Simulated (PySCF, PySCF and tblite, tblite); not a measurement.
# C6H11Cl: conformers and averaged spectra

Which conformers does C6H11Cl (`ClC1CCCCC1`) populate, and what do their averaged NMR parameters look like?

Programs: PySCF 2.14.0 with density-fitted response routines of our own, and tblite 0.8.0. All values are computed, except where a source is named. Atoms count from 0 throughout.

## Step 1: The starting structure

18 atoms, charge 0, multiplicity 1; geometry from: MMFF94s geometry.

Bonds of the start (Å): C1–C2 1.53, C1–C6 1.53, C1–H7 1.11, C2–C3 1.51, C2–H8 1.10, C2–H9 1.10, C3–C4 1.53, C3–H10 1.10, C3–H11 1.08, C4–C5 1.53, C4–H12 1.09, C4–H13 1.10, C5–C6 1.52, C5–H14 1.09, C5–H15 1.11, C6–H16 1.09, C6–H17 1.10, Cl0–C1 1.77.

## Step 2: GFN2-xTB relaxation, conformer 1

The job: settings as JSON, then the geometry in Å.

```
{"job": {"xc": "GFN2-xTB", "basis": "xTB", "kind": "relax"}, "charge": 0, "multiplicity": 1}
Cl    -2.982200     0.804900    -0.367900
C     -1.394900     0.303200     0.230900
C     -0.359100     1.408800     0.013100
C      1.027300     0.989900     0.447300
C      1.454800    -0.323300    -0.204900
C      0.425700    -1.431500     0.005100
C     -0.965600    -1.000600    -0.442600
H     -1.500700     0.132500     1.321200
H     -0.331000     1.679100    -1.052700
H     -0.665200     2.314100     0.563500
H      1.036500     0.853100     1.543700
H      1.746300     1.768900     0.220800
H      1.580300    -0.152400    -1.278600
H      2.433300    -0.636300     0.178700
H      0.731900    -2.319800    -0.540300
H      0.404400    -1.698900     1.083200
H     -0.969200    -0.877200    -1.526500
H     -1.681500    -1.808200    -0.205600
```

Started as:

```
$ OMP_NUM_THREADS=1 python ens_run.py task.json out
```

The driver reads the study from task.json and runs its stages one after another.

Standard output:

```text
step      E/eV     max force
  0    -626.74115    1.048
  1    -626.77765    0.374
  2    -626.78159    0.169
  3    -626.78537    0.132
  4    -626.78684    0.131
  5    -626.78883    0.105
  6    -626.79001    0.067
  7    -626.79111    0.083
  8    -626.79217    0.119
  9    -626.79336    0.111
 10    -626.79440    0.082
 11    -626.79531    0.077
 12    -626.79619    0.097
 13    -626.79711    0.112
 14    -626.79792    0.088
 15    -626.79845    0.047
 16    -626.79875    0.044
 17    -626.79899    0.046
 18    -626.79921    0.043
 19    -626.79935    0.025
 20    -626.79935    0.025
 21    -626.79940    0.022
 22    -626.79947    0.019
 23    -626.79949    0.016
 24    -626.79955    0.021
 25    -626.79958    0.021
 26    -626.79962    0.016
 27    -626.79965    0.012
 28    -626.79967    0.010
 29    -626.79969    0.009
 30    -626.79970    0.007
 31    -626.79970    0.005
 32    -626.79971    0.005
 33    -626.79971    0.004
 34    -626.79971    0.003
```

Gain 0.059 eV; displacement 0.05 Å root mean square.

**GFN2-xTB relaxation, conformer 2**

The job: settings as JSON, then the geometry in Å.

```
{"job": {"xc": "GFN2-xTB", "basis": "xTB", "kind": "relax"}, "charge": 0, "multiplicity": 1}
Cl     1.816200     0.447600    -1.843700
C      1.397400     0.480300    -0.106300
C      1.080600    -0.940000     0.396600
C     -0.274000    -1.441500    -0.131500
C     -1.403700    -0.469600     0.185400
C     -1.101100     0.930600    -0.351100
C      0.248600     1.449000     0.163900
H      2.309100     0.839900     0.416500
H      1.871200    -1.641000     0.113500
H      1.037300    -0.928300     1.495100
H     -0.499800    -2.418500     0.338900
H     -0.222200    -1.627600    -1.202100
H     -2.341000    -0.831200    -0.255700
H     -1.558800    -0.421400     1.259500
H     -1.100900     0.927600    -1.442700
H     -1.894800     1.620600    -0.029400
H      0.462100     2.430600    -0.269400
H      0.165100     1.599100     1.250900
```

Standard output:

```text
step      E/eV     max force
  0    -626.71785    0.760
  1    -626.73695    0.359
  2    -626.74425    0.239
  3    -626.75119    0.229
  4    -626.75493    0.224
  5    -626.75821    0.151
  6    -626.76033    0.160
  7    -626.76226    0.163
  8    -626.76429    0.152
  9    -626.76639    0.126
 10    -626.76845    0.109
 11    -626.77059    0.167
 12    -626.77281    0.173
 13    -626.77478    0.124
 14    -626.77601    0.069
 15    -626.77658    0.062
 16    -626.77690    0.065
 17    -626.77716    0.045
 18    -626.77735    0.032
 19    -626.77735    0.032
 20    -626.77743    0.027
 21    -626.77758    0.022
 22    -626.77762    0.021
 23    -626.77780    0.025
 24    -626.77792    0.024
 25    -626.77803    0.023
 26    -626.77810    0.021
 27    -626.77814    0.015
 28    -626.77817    0.010
 29    -626.77818    0.008
 30    -626.77819    0.007
 31    -626.77820    0.006
 32    -626.77821    0.006
 33    -626.77821    0.005
 34    -626.77822    0.006
 35    -626.77822    0.005
 36    -626.77823    0.004
 37    -626.77823    0.006
 38    -626.77824    0.006
 39    -626.77824    0.005
 40    -626.77824    0.003
```

The energy fell by 0.060 eV, and the atoms moved 0.06 Å (root mean square).

## Step 3: DFT optimisation, start 1: PBE0-D3(BJ)/def2-SVP

The job: settings as JSON, then the geometry in Å.

```
{"job": {"kind": "geom", "xc": "PBE0", "basis": "def2-SVP", "d3": "d3bj", "grid": 1, "maxiter": 40}, "charge": 0, "multiplicity": 1}
Cl    -2.984178     0.799964    -0.327095
C     -1.363322     0.291028     0.252126
C     -0.360032     1.404253    -0.006134
C      1.024976     0.970199     0.471973
C      1.452305    -0.317900    -0.225266
C      0.431941    -1.423603     0.028050
C     -0.954016    -0.993751    -0.450938
H     -1.475099     0.119460     1.326459
H     -0.329329     1.618549    -1.076479
H     -0.671155     2.313368     0.511474
H      1.002143     0.808551     1.552159
H      1.745248     1.763975     0.266932
H      1.533097    -0.138764    -1.299589
H      2.433920    -0.628434     0.137477
H      0.729673    -2.335061    -0.492970
H      0.393839    -1.645309     1.097040
H     -0.933807    -0.821824    -1.529111
H     -1.684961    -1.778385    -0.247763
```

Standard output:

```text
step      E/eV     max force
  0    -18905.07639   0.7070
  1    -18905.11587   0.1514
  2    -18905.11699   0.0071
```

Wall time 34 s (1 thread of Arm Neoverse V1, shared host); peak memory 0.64 GiB.

Relaxing gained 0.041 eV and moved the atoms by 0.03 Å on average (rms).

## Step 4: DFT optimisation, start 2: PBE0-D3(BJ)/def2-SVP

The job: settings as JSON, then the geometry in Å.

```
{"job": {"kind": "geom", "xc": "PBE0", "basis": "def2-SVP", "d3": "d3bj", "grid": 1, "maxiter": 40}, "charge": 0, "multiplicity": 1}
Cl     1.709260     0.418265    -1.848176
C      1.377311     0.468468    -0.083959
C      1.056872    -0.933743     0.415580
C     -0.272716    -1.434907    -0.141446
C     -1.397149    -0.463276     0.202848
C     -1.086359     0.919332    -0.361750
C      0.237163     1.438986     0.192927
H      2.305885     0.831392     0.366276
H      1.862157    -1.616739     0.138895
H      1.006392    -0.894713     1.507075
H     -0.488943    -2.423487     0.267691
H     -0.194305    -1.528509    -1.225923
H     -2.340485    -0.827851    -0.207635
H     -1.505322    -0.399096     1.288584
H     -1.020774     0.859808    -1.449470
H     -1.885721     1.618624    -0.109872
H      0.469572     2.413723    -0.240005
H      0.158404     1.560041     1.276704
```

Standard output:

```text
step      E/eV     max force
  0    -18905.10037   0.6818
  1    -18905.13951   0.1583
  2    -18905.14066   0.0082
```

It took 35 s on 1 thread of Arm Neoverse V1, shared host; peak memory 0.65 GiB.

Relaxing gained 0.040 eV and moved the atoms by 0.03 Å on average (rms).

## Step 5: Shieldings, conformer 1: PBE0/pcSseg-1

The job: settings as JSON, then the geometry in Å.

```
{"job": {"xc": "PBE0", "basis": "pcSseg-1", "kind": "nmr", "pop": true}, "charge": 0, "multiplicity": 1}
Cl    -2.999213     0.805054    -0.334266
C     -1.369271     0.295093     0.238585
C     -0.361690     1.407548     0.003932
C      1.030147     0.976710     0.461041
C      1.461525    -0.323102    -0.210007
C      0.434463    -1.427793     0.014957
C     -0.957797    -0.998927    -0.442590
H     -1.487037     0.123471     1.320543
H     -0.349298     1.641965    -1.074643
H     -0.687215     2.321042     0.524776
H      1.027500     0.838028     1.557396
H      1.754504     1.780620     0.254221
H      1.575971    -0.149992    -1.295259
H      2.450404    -0.636901     0.161149
H      0.731524    -2.348915    -0.511316
H      0.402721    -1.682948     1.089718
H     -0.962457    -0.832796    -1.533834
H     -1.703539    -1.781840    -0.236058
```

Standard output:

```text
coarse grid: 14960 points
cycle   1  E = -694.9103020603  dE =  6.796e-01  |g| = 3.759e-01  |ddm| = 3.660e+00
cycle   2  E = -694.9069030320  dE =  3.399e-03  |g| = 4.177e-01  |ddm| = 7.367e-01
cycle   3  E = -694.9497623982  dE = -4.286e-02  |g| = 4.220e-02  |ddm| = 3.685e-01
cycle   4  E = -694.9501410094  dE = -3.786e-04  |g| = 1.633e-02  |ddm| = 7.014e-02
cycle   5  E = -694.9501966396  dE = -5.563e-05  |g| = 3.624e-03  |ddm| = 2.137e-02
cycle   6  E = -694.9501988623  dE = -2.223e-06  |g| = 1.493e-03  |ddm| = 4.566e-03
final grid: 138088 points
cycle   7  E = -694.9930907846  dE = -4.705e-05  |g| = 7.783e-03  |ddm| = 2.777e-02
cycle   8  E = -694.9930831423  dE =  7.642e-06  |g| = 9.420e-03  |ddm| = 1.447e-02
cycle   9  E = -694.9931052651  dE = -2.212e-05  |g| = 1.060e-03  |ddm| = 8.663e-03
cycle  10  E = -694.9931054822  dE = -2.171e-07  |g| = 2.728e-04  |ddm| = 1.499e-03
cycle  11  E = -694.9931054993  dE = -1.707e-08  |g| = 6.477e-05  |ddm| = 3.006e-04
cycle  12  E = -694.9931055002  dE = -9.456e-10  |g| = 1.797e-05  |ddm| = 7.662e-05
converged SCF energy = -694.9931055002

GIAO shielding tensors (ppm)
atom      isotropic    diamagn.    paramagn.     s11        s22        s33       span
  0 Cl     754.647    1145.831    -391.184    542.564    652.603   1068.773    526.210
  1 C      120.551     244.032    -123.481     89.426    116.052    156.175     66.749
  2 C      144.756     246.222    -101.466    132.646    140.681    160.942     28.296
  3 C      155.701     246.175     -90.474    150.878    154.349    161.876     10.997
  4 C      157.358     246.177     -88.818    153.231    157.162    161.681      8.450
  5 C      155.701     246.175     -90.474    150.876    154.351    161.877     11.001
  6 C      144.755     246.222    -101.467    132.635    140.705    160.925     28.290
  7 H       27.892      29.685      -1.792     23.086     29.297     31.294      8.208
  8 H       29.978      29.787       0.192     26.235     29.788     33.911      7.676
  9 H       29.311      29.261       0.051     24.168     29.049     34.717     10.550
 10 H       30.096      30.061       0.035     26.161     28.261     35.865      9.705
 11 H       29.621      28.935       0.686     24.483     27.483     36.898     12.415
 12 H       30.234      29.893       0.340     26.741     27.917     36.043      9.301
 13 H       29.820      28.966       0.854     25.039     27.403     37.017     11.978
 14 H       29.622      28.936       0.686     24.484     27.483     36.899     12.415
 15 H       30.096      30.063       0.034     26.164     28.261     35.864      9.700
 16 H       29.978      29.786       0.193     26.234     29.789     33.912      7.679
 17 H       29.311      29.260       0.050     24.165     29.051     34.716     10.551
```

It took 25 s on 1 thread of Arm Neoverse V1, shared host; peak memory 0.93 GiB.

Key values: HOMO -8.17 eV, LUMO 0.77 eV; dipole 2.48 D.

## Step 6: Single-point energy, conformer 1: PBE0/def2-TZVP

The job, as its differences from that of step 5:

```diff
@@ -1,2 +1,2 @@
-{"job": {"xc": "PBE0", "basis": "pcSseg-1", "kind": "nmr", "pop": true}, "charge": 0, "multiplicity": 1}
+{"job": {"xc": "PBE0", "basis": "def2-TZVP", "kind": "sp"}, "charge": 0, "multiplicity": 1}
 Cl    -2.999213     0.805054    -0.334266
```

Standard output:

```text
coarse grid: 14960 points
cycle   1  E = -695.1080226469  dE =  6.665e-01  |g| = 3.982e-01  |ddm| = 2.969e+00
cycle   2  E = -695.1019573089  dE =  6.065e-03  |g| = 4.471e-01  |ddm| = 9.903e-01
cycle   3  E = -695.1506816194  dE = -4.872e-02  |g| = 5.063e-02  |ddm| = 4.689e-01
cycle   4  E = -695.1512050803  dE = -5.235e-04  |g| = 2.368e-02  |ddm| = 1.170e-01
cycle   5  E = -695.1513221436  dE = -1.171e-04  |g| = 5.868e-03  |ddm| = 3.732e-02
cycle   6  E = -695.1513282063  dE = -6.063e-06  |g| = 2.542e-03  |ddm| = 7.250e-03
final grid: 138088 points
cycle   7  E = -695.1382987568  dE = -9.174e-05  |g| = 7.573e-03  |ddm| = 8.254e-02
cycle   8  E = -695.1382941355  dE =  4.621e-06  |g| = 8.550e-03  |ddm| = 1.537e-02
cycle   9  E = -695.1383117113  dE = -1.758e-05  |g| = 1.026e-03  |ddm| = 7.428e-03
cycle  10  E = -695.1383119361  dE = -2.247e-07  |g| = 2.437e-04  |ddm| = 1.595e-03
cycle  11  E = -695.1383119467  dE = -1.063e-08  |g| = 1.110e-04  |ddm| = 4.229e-04
cycle  12  E = -695.1383119496  dE = -2.888e-09  |g| = 2.234e-05  |ddm| = 1.005e-04
cycle  13  E = -695.1383119497  dE = -1.196e-10  |g| = 2.885e-06  |ddm| = 2.587e-05
converged SCF energy = -695.1383119497
```

Wall time 26 s (1 thread of Arm Neoverse V1, shared host); peak memory 1 GiB.

This run: HOMO -8.10 eV, LUMO 0.66 eV; dipole 2.42 D.

## Step 7: Shieldings, conformer 2: PBE0/pcSseg-1

The job: settings as JSON, then the geometry in Å.

```
{"job": {"xc": "PBE0", "basis": "pcSseg-1", "kind": "nmr", "pop": false}, "charge": 0, "multiplicity": 1}
Cl     1.733877     0.424905    -1.867309
C      1.380118     0.469342    -0.087517
C      1.061093    -0.934300     0.405495
C     -0.273697    -1.444957    -0.124653
C     -1.405479    -0.468086     0.180818
C     -1.094151     0.929270    -0.347359
C      0.240258     1.440219     0.183291
H      2.313186     0.834253     0.363566
H      1.882925    -1.617121     0.140938
H      1.027874    -0.886795     1.509700
H     -0.490551    -2.436513     0.303460
H     -0.191278    -1.583124    -1.215910
H     -2.352535    -0.835509    -0.246149
H     -1.557658    -0.417906     1.275105
H     -1.050372     0.905135    -1.449306
H     -1.897194     1.633899    -0.078769
H      0.485143     2.427571    -0.237234
H      0.179682     1.566036     1.280177
```

Standard output:

```text
coarse grid: 14960 points
cycle   1  E = -694.9071938198  dE =  6.769e-01  |g| = 3.895e-01  |ddm| = 3.639e+00
cycle   2  E = -694.8998267663  dE =  7.367e-03  |g| = 4.484e-01  |ddm| = 8.023e-01
cycle   3  E = -694.9499467287  dE = -5.012e-02  |g| = 3.945e-02  |ddm| = 4.177e-01
cycle   4  E = -694.9502711816  dE = -3.245e-04  |g| = 1.331e-02  |ddm| = 5.918e-02
cycle   5  E = -694.9503093479  dE = -3.817e-05  |g| = 3.435e-03  |ddm| = 1.823e-02
cycle   6  E = -694.9503117640  dE = -2.416e-06  |g| = 7.310e-04  |ddm| = 4.041e-03
final grid: 138088 points
cycle   7  E = -694.9927498001  dE = -4.547e-05  |g| = 8.826e-03  |ddm| = 2.855e-02
cycle   8  E = -694.9927364563  dE =  1.334e-05  |g| = 1.138e-02  |ddm| = 1.744e-02
cycle   9  E = -694.9927688403  dE = -3.238e-05  |g| = 1.087e-03  |ddm| = 1.059e-02
cycle  10  E = -694.9927690595  dE = -2.192e-07  |g| = 2.902e-04  |ddm| = 1.461e-03
cycle  11  E = -694.9927690794  dE = -1.997e-08  |g| = 6.070e-05  |ddm| = 3.062e-04
cycle  12  E = -694.9927690803  dE = -8.374e-10  |g| = 1.614e-05  |ddm| = 7.345e-05
converged SCF energy = -694.9927690803

GIAO shielding tensors (ppm)
atom      isotropic    diamagn.    paramagn.     s11        s22        s33       span
  0 Cl     804.651    1147.107    -342.456    557.292    793.954   1062.708    505.417
  1 C      119.812     246.062    -126.250     85.939    113.422    160.075     74.137
  2 C      148.043     246.119     -98.076    136.702    146.568    160.859     24.157
  3 C      162.676     245.250     -82.574    155.136    161.476    171.416     16.279
  4 C      156.344     245.557     -89.213    152.715    157.007    159.309      6.594
  5 C      162.678     245.254     -82.576    155.127    161.489    171.419     16.292
  6 C      148.035     246.124     -98.090    136.712    146.546    160.845     24.133
  7 H       27.136      29.820      -2.683     22.290     26.110     33.010     10.720
  8 H       29.458      29.174       0.284     24.961     27.756     35.656     10.695
  9 H       29.805      29.976      -0.171     26.099     27.369     35.948      9.849
 10 H       29.996      28.742       1.254     24.782     27.600     37.605     12.822
 11 H       29.337      29.089       0.248     25.380     28.944     33.687      8.307
 12 H       29.671      28.653       1.018     24.945     27.307     36.761     11.817
 13 H       30.194      29.755       0.439     26.149     28.190     36.244     10.095
 14 H       29.336      29.089       0.247     25.377     28.949     33.682      8.305
 15 H       29.996      28.741       1.254     24.782     27.599     37.605     12.823
 16 H       29.457      29.174       0.284     24.960     27.755     35.657     10.696
 17 H       29.805      29.977      -0.171     26.101     27.369     35.947      9.845
```

Run time: 23 s. Hardware: 1 thread of Arm Neoverse V1, shared host; peak memory 0.94 GiB.

Key values: HOMO -8.13 eV, LUMO 0.99 eV; dipole 2.19 D.

## Step 8: Single-point energy, conformer 2: PBE0/def2-TZVP

The job, as its differences from that of step 7:

```diff
@@ -1,2 +1,2 @@
-{"job": {"xc": "PBE0", "basis": "pcSseg-1", "kind": "nmr", "pop": false}, "charge": 0, "multiplicity": 1}
+{"job": {"xc": "PBE0", "basis": "def2-TZVP", "kind": "sp"}, "charge": 0, "multiplicity": 1}
 Cl     1.733877     0.424905    -1.867309
```

Standard output:

```text
coarse grid: 14960 points
cycle   1  E = -695.1035583036  dE =  6.647e-01  |g| = 4.131e-01  |ddm| = 3.039e+00
cycle   2  E = -695.0919655313  dE =  1.159e-02  |g| = 4.838e-01  |ddm| = 9.281e-01
cycle   3  E = -695.1498959892  dE = -5.793e-02  |g| = 4.746e-02  |ddm| = 5.006e-01
cycle   4  E = -695.1503480015  dE = -4.520e-04  |g| = 1.977e-02  |ddm| = 8.561e-02
cycle   5  E = -695.1504294122  dE = -8.141e-05  |g| = 5.790e-03  |ddm| = 2.705e-02
cycle   6  E = -695.1504357385  dE = -6.326e-06  |g| = 2.245e-03  |ddm| = 6.468e-03
final grid: 138088 points
cycle   7  E = -695.1371570332  dE = -9.405e-05  |g| = 7.658e-03  |ddm| = 8.020e-02
cycle   8  E = -695.1371516451  dE =  5.388e-06  |g| = 8.800e-03  |ddm| = 1.482e-02
cycle   9  E = -695.1371703101  dE = -1.867e-05  |g| = 1.030e-03  |ddm| = 8.302e-03
cycle  10  E = -695.1371705313  dE = -2.213e-07  |g| = 2.550e-04  |ddm| = 1.443e-03
cycle  11  E = -695.1371705431  dE = -1.171e-08  |g| = 1.192e-04  |ddm| = 3.238e-04
cycle  12  E = -695.1371705465  dE = -3.452e-09  |g| = 1.886e-05  |ddm| = 1.076e-04
cycle  13  E = -695.1371705466  dE = -8.663e-11  |g| = 2.681e-06  |ddm| = 2.241e-05
converged SCF energy = -695.1371705466
```

Wall time 25 s (1 thread of Arm Neoverse V1, shared host); peak memory 1 GiB.

In short: HOMO -8.06 eV, LUMO 0.92 eV; dipole 2.10 D.

(Continued in part 2 of 4.)
